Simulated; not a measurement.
# NbAl3N: the cost of one run

Computed with an electronic-structure code (DFT PBE, scalar-relativistic, plane waves, PAW, unless a step's input says otherwise).

11 further runs of the same task are left out: 11 set aside as unsound or not needed.

**1. The system as given**

It takes space group P1 (No. 1, triclinic). Conventional cell: a = 5.105 Å, b = 5.105 Å, c = 22.182 Å, α = 90.00°, β = 90.00°, γ = 115.50°. Al (site symmetry 1) is surrounded by 5 Al at 2.72 to 2.89 Å and 2 Nb at 2.89 Å. Al (site symmetry 1) has 3 Nb at 2.65 to 2.72 Å and 8 Al at 2.89 to 2.94 Å as nearest neighbours. Nb (site symmetry 1) has 11 Al at 2.72 to 2.94 Å as nearest neighbours. Al (site symmetry 1) has 2 N at 2.45 to 2.80 Å and 7 Al at 2.72 to 2.94 Å and 4 Nb at 2.82 to 2.94 Å as nearest neighbours. Around Al (site symmetry 1) lie 1 N at 1.84 Å. Nb (site symmetry 1) is surrounded by 1 N at 1.92 Å. Only part of the 10 independent sites is listed.

Coordinates:

```
CELL_PARAMETERS angstrom
5.10504 0.00000 0.00000
2.19795 4.60766 0.00000
0.00000 0.00000 22.18183
ATOMIC_POSITIONS crystal
Al 0.50000 0.00000 0.18033
Al 0.00000 0.50000 0.18033
Al 0.00000 0.00000 0.24173
Nb 0.50000 0.50000 0.24173
Al 0.00000 0.50000 0.30773
Al 0.50000 0.00000 0.30773
Al 0.50000 0.50000 0.36885
Nb 0.00000 0.00000 0.36132
N 0.12571 0.25000 0.40492
N 0.37429 0.25000 0.40492
```

This is the geometry of the first run shown, built on a cell relaxed beforehand with the same method.

**2. Plan of the line**

Atoms count from 1 in the order of the input.

N2 lies flat over one site of a rigid substrate while its bond length and height are varied.

The axes are (1) distance N9-N10: 8 values from 1.000 to 3.000 Å; (2) height of the N2 axis above the plane of Al7: 8 values from 0.80 to 3.60 Å.

Nothing else is relaxed. Points are written as (first, second).

**3. Grid point (1.269 Å, 0.80 Å)**

A dipole layer in the vacuum cancels the field that periodic copies would set up if the slab's two faces differ.

The input, input.yaml:

```yaml
crystal:
  lattice:
    - [5.105044342, 0.0, 0.0]
    - [2.1979512388, 4.6076553783, 0.0]
    - [0.0, 0.0, 22.1818332812]
  atoms:
    - { symbol: Al, position: [0.5, 0.0, 0.1803277461] }
    - { symbol: Al, position: [0.0, 0.5, 0.1803277461] }
    - { symbol: Al, position: [0.0, 0.0, 0.2417303516] }
    - { symbol: Nb, position: [0.5, 0.5, 0.2417303516] }
    - { symbol: Al, position: [0.0, 0.5, 0.3077292631] }
    - { symbol: Al, position: [0.5, 0.0, 0.3077292631] }
    - { symbol: Al, position: [0.5, 0.5, 0.3688528886] }
    - { symbol: Nb, position: [0.0, 0.0, 0.3613157758] }
    - { symbol: "N", position: [0.1257111677, 0.25, 0.4049184379] }
    - { symbol: "N", position: [0.3742888323, 0.25, 0.4049184379] }
basis:
  ecutwfc: 420
kpoints:
  mp_grid: { grid: [6, 6, 1] }
hamiltonian:
  xc: pbe
scf:
  occupations: { method: gaussian, width: 0.1 }
output:
  forces: true
  eigenvalues: true
efield:
  axis: 3
  dipole_correction: true
  ramp_width: 0.04
```

Launch:

```bash
> dft run input.yaml --threads 1 --pin off --max-ram 3072MiB --backend cpu --events-out ev --progress --plain --runs-dir out
```

Q: Estimate wall time and peak memory on 1 thread of Arm Neoverse V2, shared host.

About 28 s, with a peak of 0.68 GiB.
